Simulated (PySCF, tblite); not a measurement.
**C₅H₁₂GeOSi: geometry, infrared bands and NMR shifts**

Aim: predict the infrared bands and NMR shifts of C₅H₁₂GeOSi (`C=C(C)[C@@]1([O][GeH3])C[SiH2]1`).

Computed with tblite 0.8.0 and PySCF 2.14.0, with density-fitted response routines of our own, on a single molecule in the gas phase. Atoms are numbered from 0 throughout.

### 1 The molecule as given

20 atoms, charge 0, multiplicity 1; geometry from: force field or distance geometry start.

Bonds of the start (Å): C0–C1 1.32, C1–C2 1.49, C1–C3 1.48, C3–O4 1.37, O4–Ge5 1.75, C3–C6 1.47, C6–Si7 1.85, Si7–C3 1.89, C0–H8 1.06, C0–H9 1.12, C2–H10 1.12, C2–H11 1.09, C2–H12 1.10, Ge5–H13 1.56, Ge5–H14 1.54, Ge5–H15 1.57, C6–H16 1.11, C6–H17 1.11, Si7–H18 1.45, Si7–H19 1.46.

### 2 Optimising the geometry with GFN2-xTB

The job: settings as JSON, then the geometry in Å.

```
{"job": {"kind": "relax", "xc": "GFN2-xTB", "basis": "xTB"}, "charge": 0, "multiplicity": 1}
C     -1.607000    -0.632900     1.195700
C     -0.908500    -0.019900     0.256200
C     -1.432200     1.252400    -0.321800
C      0.397100    -0.479400    -0.274300
O      1.168300     0.535100    -0.774600
Ge     1.609300     1.824300     0.316100
C      0.948600    -1.727500     0.281400
Si     0.384300    -1.936000    -1.470900
H     -1.376100    -1.530900     1.708000
H     -2.570300    -0.140100     1.475600
H     -2.551200     1.171400    -0.282500
H     -1.131500     1.328700    -1.365800
H     -1.180000     2.138900     0.271500
H      1.292200     3.181500    -0.393800
H      0.903100     1.793400     1.684100
H      3.173500     1.854900     0.479800
H      0.325200    -2.307400     0.992800
H      2.031500    -1.899200     0.445400
H     -0.963800    -2.375700    -1.790200
H      1.482400    -2.020900    -2.435700
```

On the command line:

```bash
OMP_NUM_THREADS=1 python probes_run.py task.json out
```

The driver reads the jobs from task.json and runs them one after another.

What it wrote:

```text
step      E/eV     max force
  0    -665.57517    2.757
  1    -665.83057    1.215
  2    -665.92546    0.892
  3    -666.01586    0.739
  4    -666.04899    0.585
  5    -666.09070    0.385
  6    -666.11419    0.365
  7    -666.13131    0.337
  8    -666.14692    0.276
  9    -666.15837    0.224
 10    -666.16748    0.193
 11    -666.17533    0.218
 12    -666.18253    0.260
 13    -666.18828    0.218
 14    -666.19256    0.163
 15    -666.19593    0.137
 16    -666.19904    0.146
 17    -666.20192    0.131
 18    -666.20420    0.099
 19    -666.20600    0.095
 20    -666.20753    0.078
 21    -666.20878    0.083
 22    -666.20988    0.071
 23    -666.21107    0.080
 24    -666.21254    0.085
 25    -666.21421    0.094
 26    -666.21569    0.081
 27    -666.21671    0.072
 28    -666.21748    0.065
 29    -666.21825    0.070
 30    -666.21901    0.075
 31    -666.21963    0.054
 32    -666.22013    0.046
 33    -666.22059    0.054
 34    -666.22109    0.064
 35    -666.22155    0.054
 36    -666.22196    0.051
 37    -666.22236    0.044
 38    -666.22280    0.078
 39    -666.22330    0.085
 40    -666.22381    0.057
 41    -666.22432    0.056
 42    -666.22489    0.064
 43    -666.22553    0.079
 44    -666.22617    0.068
 45    -666.22678    0.066
 46    -666.22744    0.067
 47    -666.22832    0.086
 48    -666.22943    0.106
 49    -666.23062    0.073
 50    -666.23178    0.088
 51    -666.23307    0.099
 52    -666.23476    0.159
 53    -666.23701    0.172
 54    -666.23963    0.146
 55    -666.24247    0.136
 56    -666.24573    0.122
 57    -666.24916    0.156
 58    -666.24678    0.283
 59    -666.25335    0.101
 60    -666.25456    0.082
 61    -666.25719    0.097
 62    -666.25829    0.108
 63    -666.26221    0.139
 64    -666.26445    0.131
 65    -666.26602    0.078
 66    -666.26676    0.056
 67    -666.26727    0.060
 68    -666.26768    0.046
 69    -666.26804    0.038
 70    -666.26829    0.041
 71    -666.26856    0.041
 72    -666.26883    0.036
 73    -666.26914    0.041
 74    -666.26947    0.037
 75    -666.26974    0.044
 76    -666.26994    0.042
 77    -666.27013    0.037
 78    -666.27034    0.038
 79    -666.27060    0.042
 80    -666.27091    0.056
 81    -666.27128    0.060
 82    -666.27176    0.056
 83    -666.27239    0.054
 84    -666.27304    0.051
 85    -666.27355    0.041
 86    -666.27392    0.044
 87    -666.27433    0.045
 88    -666.27492    0.050
 89    -666.27578    0.062
 90    -666.27686    0.089
 91    -666.27814    0.104
 92    -666.27973    0.103
 93    -666.28164    0.091
 94    -666.28354    0.094
 95    -666.28497    0.079
 96    -666.28586    0.070
 97    -666.28663    0.084
 98    -666.28744    0.061
 99    -666.28864    0.059
100    -666.28918    0.069
101    -666.28985    0.062
102    -666.29067    0.058
103    -666.29128    0.073
104    -666.29182    0.074
105    -666.29221    0.058
106    -666.29257    0.041
107    -666.29289    0.050
108    -666.29320    0.064
109    -666.29351    0.056
110    -666.29387    0.038
111    -666.29407    0.031
112    -666.29423    0.032
113    -666.29434    0.028
114    -666.29445    0.024
115    -666.29457    0.028
116    -666.29470    0.031
117    -666.29489    0.031
118    -666.29508    0.029
119    -666.29525    0.034
120    -666.29540    0.034
121    -666.29555    0.033
122    -666.29572    0.031
123    -666.29587    0.027
124    -666.29599    0.023
125    -666.29611    0.026
126    -666.29625    0.023
127    -666.29638    0.024
128    -666.29648    0.016
129    -666.29653    0.012
130    -666.29658    0.015
131    -666.29665    0.016
132    -666.29674    0.018
133    -666.29682    0.016
134    -666.29687    0.012
135    -666.29690    0.009
```

Relaxation path: (not every step is listed)

| step | energy from step 0 (eV) | largest force (eV/Å) |
| --- | --- | --- |
| 0 | 0.0000 | 2.7574 |
| 1 | -0.2554 | 1.2150 |
| 2 | -0.3503 | 0.8917 |
| 3 | -0.4407 | 0.7394 |
| 4 | -0.4738 | 0.5846 |
| 5 | -0.5155 | 0.3847 |
| 6 | -0.5390 | 0.3655 |
| 7 | -0.5561 | 0.3370 |
| 8 | -0.5718 | 0.2764 |
| 20 | -0.6324 | 0.0779 |
| 32 | -0.6450 | 0.0459 |
| 44 | -0.6510 | 0.0677 |
| 56 | -0.6706 | 0.1218 |
| 68 | -0.6925 | 0.0462 |
| 80 | -0.6957 | 0.0560 |
| 92 | -0.7046 | 0.1032 |
| 104 | -0.7167 | 0.0741 |
| 116 | -0.7195 | 0.0306 |
| 128 | -0.7213 | 0.0162 |
| 130 | -0.7214 | 0.0146 |
| 131 | -0.7215 | 0.0162 |
| 132 | -0.7216 | 0.0184 |
| 133 | -0.7217 | 0.0159 |
| 134 | -0.7217 | 0.0124 |
| 135 | -0.7217 | 0.0093 |

Close pairs (by a distance rule), those that changed most:

| bond | before (Å) | after (Å) | change (Å) |
| --- | --- | --- | --- |
| Ge5–H13 | 1.564 | 1.489 | -0.075 |
| Ge5–H15 | 1.573 | 1.506 | -0.067 |
| C3–C6 | 1.473 | 1.533 | +0.060 |
| C0–H9 | 1.118 | 1.076 | -0.042 |
| C3–Si7 | 1.885 | 1.923 | +0.038 |
| C2–H10 | 1.123 | 1.087 | -0.036 |
| Ge5–H14 | 1.540 | 1.505 | -0.034 |
| C3–O4 | 1.369 | 1.402 | +0.033 |

The next job starts from the end point, and lists it.

### 3 Harmonic vibrations with GFN2-xTB

The job: settings as JSON, then the geometry in Å.

```
{"job": {"kind": "ir", "xc": "GFN2-xTB", "basis": "xTB"}, "charge": 0, "multiplicity": 1}
C     -1.956611    -0.957633     0.806213
C     -1.195542    -0.054270     0.192213
C     -1.718567     1.318938    -0.107026
C      0.172719    -0.341657    -0.282615
O      0.904990     0.774934    -0.711046
Ge     2.001064     1.779862     0.199566
C      0.993379    -1.435094     0.411857
Si     0.511445    -1.915090    -1.335122
H     -1.621811    -1.955973     1.024003
H     -2.961146    -0.720839     1.110509
H     -2.769482     1.397333     0.158601
H     -1.597075     1.541068    -1.165993
H     -1.157476     2.070036     0.452461
H      2.173342     2.907478    -0.757533
H      1.418911     2.206593     1.520750
H      3.308203     1.074432     0.448059
H      0.531126    -1.887524     1.278183
H      2.017026    -1.139820     0.612520
H     -0.590520    -2.843306    -1.498162
H      1.530876    -1.808790    -2.360473
```

What it wrote:

```text
mode    cm-1     km/mol
  1      20.6      0.68
  2      60.3      0.45
  3      76.9      0.42
  4     123.6      0.28
  5     139.5      1.78
  6     162.2      0.22
  7     247.7      0.76
  8     275.3      5.03
  9     325.9      2.97
 10     395.9     19.24
 11     411.0      3.43
 12     448.5      1.87
 13     469.1     22.06
 14     490.9     17.97
 15     505.3    107.51
 16     537.9     69.55
 17     562.6     97.85
 18     601.7    106.17
 19     648.5     41.19
 20     693.7     90.68
 21     717.4    144.52
 22     741.4     33.15
 23     748.8     58.28
 24     753.8    279.76
 25     801.6    176.16
 26     810.7     65.09
 27     838.7    144.59
 28     845.0     58.34
 29     929.8     42.25
 30     962.1     11.55
 31    1011.7     11.09
 32    1029.0      3.73
 33    1038.5      1.22
 34    1116.2     29.23
 35    1159.0     75.51
 36    1290.3     53.75
 37    1392.1      6.12
 38    1408.0      6.09
 39    1434.8      2.28
 40    1472.1      4.64
 41    1481.4      7.53
 42    1681.7     38.28
 43    1905.9    115.49
 44    1962.8    513.02
 45    2084.3    385.62
 46    2369.0     90.32
 47    2384.1    424.00
 48    2973.4     31.22
 49    3019.1     19.62
 50    3023.1     28.02
 51    3040.6     34.53
 52    3058.3     14.38
 53    3113.3     21.57
 54    3134.2     58.07
```

Which atoms move in the most intense modes:

| cm⁻¹ | km/mol | atoms |
| --- | --- | --- |
| 717 | 144.5 | H19 32 %, H18 29 %, C6 11 % |
| 754 | 279.8 | H13 40 %, H14 23 %, H15 12 %, C3 11 % |
| 802 | 176.2 | H13 49 %, H15 25 %, H14 23 % |
| 839 | 144.6 | H15 51 %, H14 37 % |
| 1906 | 115.5 | H14 49 %, H15 45 % |
| 1963 | 513.0 | H15 52 %, H14 46 % |
| 2084 | 385.6 | H13 93 % |
| 2384 | 424.0 | H19 52 %, H18 43 % |

### 4 Shielding tensors: PBE0/pcSseg-1

Same as in step 3 but for these lines:

```diff
@@ -1,2 +1,2 @@
-{"job": {"kind": "ir", "xc": "GFN2-xTB", "basis": "xTB"}, "charge": 0, "multiplicity": 1}
+{"job": {"kind": "nmr", "xc": "PBE0", "basis": "pcSseg-1"}, "charge": 0, "multiplicity": 1}
 C     -1.956611    -0.957633     0.806213
```

Method: GIAO PBE0/pcSseg-1 NMR shielding, non-relativistic, gas phase.

What it wrote:

```text
coarse grid: 74576 points
cycle   1  E = -2638.2712085851  dE =  3.498e-01  |g| = 1.129e+00  |ddm| = 4.211e+00
cycle   2  E = -2638.0400350510  dE =  2.312e-01  |g| = 1.539e+00  |ddm| = 2.019e+00
cycle   3  E = -2638.4114282295  dE = -3.714e-01  |g| = 3.033e-01  |ddm| = 1.576e+00
cycle   4  E = -2638.4276230146  dE = -1.619e-02  |g| = 7.788e-02  |ddm| = 3.234e-01
cycle   5  E = -2638.4285413822  dE = -9.184e-04  |g| = 2.781e-02  |ddm| = 9.542e-02
cycle   6  E = -2638.4287312178  dE = -1.898e-04  |g| = 7.507e-03  |ddm| = 3.217e-02
cycle   7  E = -2638.4287431079  dE = -1.189e-05  |g| = 1.707e-03  |ddm| = 8.472e-03
cycle   8  E = -2638.4287437733  dE = -6.654e-07  |g| = 6.197e-04  |ddm| = 2.602e-03
final grid: 156680 points
cycle   9  E = -2638.4288021434  dE =  2.742e-08  |g| = 9.324e-04  |ddm| = 3.260e-03
cycle  10  E = -2638.4288017947  dE =  3.487e-07  |g| = 1.478e-03  |ddm| = 2.743e-03
cycle  11  E = -2638.4288023695  dE = -5.748e-07  |g| = 1.189e-04  |ddm| = 1.698e-03
cycle  12  E = -2638.4288023727  dE = -3.268e-09  |g| = 1.759e-05  |ddm| = 1.183e-04
cycle  13  E = -2638.4288023728  dE = -6.639e-11  |g| = 7.678e-06  |ddm| = 2.701e-05
converged SCF energy = -2638.4288023728

GIAO shielding tensors (ppm)
atom      isotropic    diamagn.    paramagn.     s11        s22        s33       span
  0 C       83.388     254.971    -171.583     -8.060    103.669    154.555    162.615
  1 C       24.528     260.002    -235.474    -84.323     11.167    146.739    231.062
  2 C      161.702     246.365     -84.663    149.732    154.563    180.809     31.077
  3 C      117.556     247.068    -129.512     79.848     92.845    179.976    100.128
  4 O      312.146     405.384     -93.238    268.979    315.819    351.640     82.660
  5 Ge    1438.433    2757.463   -1319.030   1317.741   1348.350   1649.207    331.466
  6 C      170.686     256.840     -86.154    140.586    182.123    189.349     48.763
  7 Si     459.994     882.581    -422.586    344.040    408.952    626.990    282.951
  8 H       27.676      34.382      -6.707     24.413     25.158     33.455      9.042
  9 H       27.073      31.318      -4.245     24.725     25.133     31.361      6.636
 10 H       29.822      29.847      -0.025     25.669     28.112     35.685     10.016
 11 H       29.041      30.005      -0.965     24.911     28.285     33.926      9.014
 12 H       29.479      30.927      -1.448     24.225     30.403     33.808      9.583
 13 H       27.315      29.565      -2.250     20.083     22.825     39.037     18.954
 14 H       26.881      29.966      -3.085     20.017     23.357     37.269     17.252
 15 H       26.899      29.734      -2.835     19.400     23.652     37.646     18.245
 16 H       30.518      33.772      -3.254     25.996     27.468     38.091     12.095
 17 H       30.410      33.312      -2.901     24.632     29.556     37.044     12.412
 18 H       29.078      31.394      -2.317     23.911     27.266     36.056     12.145
 19 H       28.465      31.083      -2.617     22.927     27.038     35.431     12.503
```

Wall time 1.8 min (1 thread of Arm Neoverse N1, shared host); peak memory 0.96 GiB.

Shifts follow as δ = σ(reference) − σ, with reference shieldings (ppm) from runs at the same level and on the same kind of geometry: 1H TMS 31.72, 13C TMS 186.9, 29Si TMS 349.2, 17O H2O 336.1, 73Ge GeMe4 1331. The references are single molecules in the gas phase, so shifts against H2O, NH3, PH3, H3PO4 or CFCl3 are not on the usual liquid scales and can be off by tens of ppm. Atoms listed in one row are averaged.

| atoms | environment | σ (ppm) | δ (ppm) |
| --- | --- | --- | --- |
| C1 | fully substituted alkene carbon | 24.5 | 162.4 |
| C0 | terminal =CH2 carbon | 83.4 | 103.5 |
| C3 | three-membered-ring carbon | 117.6 | 69.4 |
| C2 | allylic methyl carbon | 161.7 | 25.2 |
| C6 | three-membered-ring carbon | 170.7 | 16.2 |
| H13, H14, H15 | hydrogen on a germanium bonded to O | 27.03 | 4.69 |
| H9 | hydrogen on a terminal =CH2 carbon | 27.07 | 4.64 |
| H8 | hydrogen on a terminal =CH2 carbon | 27.68 | 4.04 |
| H19 | hydrogen on a silicon bonded to 2 C, in a 3-membered ring | 28.47 | 3.25 |
| H18 | hydrogen on a silicon bonded to 2 C, in a 3-membered ring | 29.08 | 2.64 |
| H10, H11, H12 | hydrogen on an allylic methyl carbon | 29.45 | 2.27 |
| H17 | hydrogen on a three-membered-ring carbon | 30.41 | 1.31 |
| H16 | hydrogen on a three-membered-ring carbon | 30.52 | 1.20 |
| O4 | oxygen bonded to C, Ge | 312.1 | 23.9 |
| Ge5 | germanium bonded to O, 3 H | 1438 | -107 |
| Si7 | silicon bonded to 2 C, 2 H, in a 3-membered ring | 460.0 | -110.8 |

Charges from the same density, by scheme (e):

| atoms | Mulliken | IAO | Hirshfeld | ESP fit |
| --- | --- | --- | --- | --- |
| C0 | -0.11 | -0.38 | -0.13 | -0.75 |
| C1 | -0.34 | 0.02 | 0.00 | 0.44 |
| C2 | -0.13 | -0.41 | -0.12 | -0.54 |
| C3 | -0.02 | 0.01 | 0.01 | 0.01 |
| O4 | -0.73 | -0.61 | -0.22 | -0.37 |
| Ge5 | 0.51 | 0.72 | 0.39 | 0.42 |
| C6 | -0.41 | -0.54 | -0.18 | -0.55 |
| Si7 | 0.54 | 0.64 | 0.30 | 0.21 |

Mayer bond orders: C0–C1 1.96, C1–C2 1.07, C1–C3 0.95, C3–O4 0.88, O4–Ge5 0.79, C3–C6 0.91, C6–Si7 0.94, Si7–C3 0.85.

Ring of atoms C3, C6, Si7: NICS(0) -26.6, NICS(1) -7.3, NICS(1)zz -16.4 ppm (means of both faces).

The two faces differ (NICS(1)zz -13.1 and -19.8 ppm).

In rings of three or four atoms NICS is ruled by the nearby σ bonds, so it says little on aromaticity.

### 5 Outcome

```
                                                              quantity                                               value
                             strongest single infrared mode (GFN2-xTB)                               1963 cm⁻¹, 513 km/mol
                                          zero-point energy (GFN2-xTB)                                       90.0 kcal/mol
                                13C shifts against TMS (PBE0/pcSseg-1)                  162.4, 103.5, 69.4, 25.2, 16.2 ppm
1H shifts against TMS (PBE0/pcSseg-1, means over atoms taken as alike)  4.69, 4.64, 4.04, 3.25, 2.64, 2.27, 1.31, 1.20 ppm
                                17O shifts against H2O (PBE0/pcSseg-1)                                            23.9 ppm
                             73Ge shifts against GeMe4 (PBE0/pcSseg-1)                                            -107 ppm
                               29Si shifts against TMS (PBE0/pcSseg-1)                                          -110.8 ppm
```

Relaxing lowered the energy by 0.722 eV in 135 steps; the close pair that moved most is Ge5–H13, from 1.564 to 1.489 Å. All 54 modes are real, so the xTB geometry is a minimum. The strongest single mode, at 1963 cm⁻¹, moves mainly H15 and H14. GFN2-xTB is a fitted tight-binding method: band positions and strengths are rough. Its intensities can rank the bands wrongly. C1 (fully substituted alkene carbon) lies farthest downfield among carbon, at 162.4 ppm; as expected for a trigonal carbon in a double bond. At PBE0/pcSseg-1: The widest tensor belongs to Ge5: span 331 ppm, with a paramagnetic part of -1319 ppm. Spin-orbit coupling is left out, which matters for shieldings and couplings at and beside the heavy atoms.
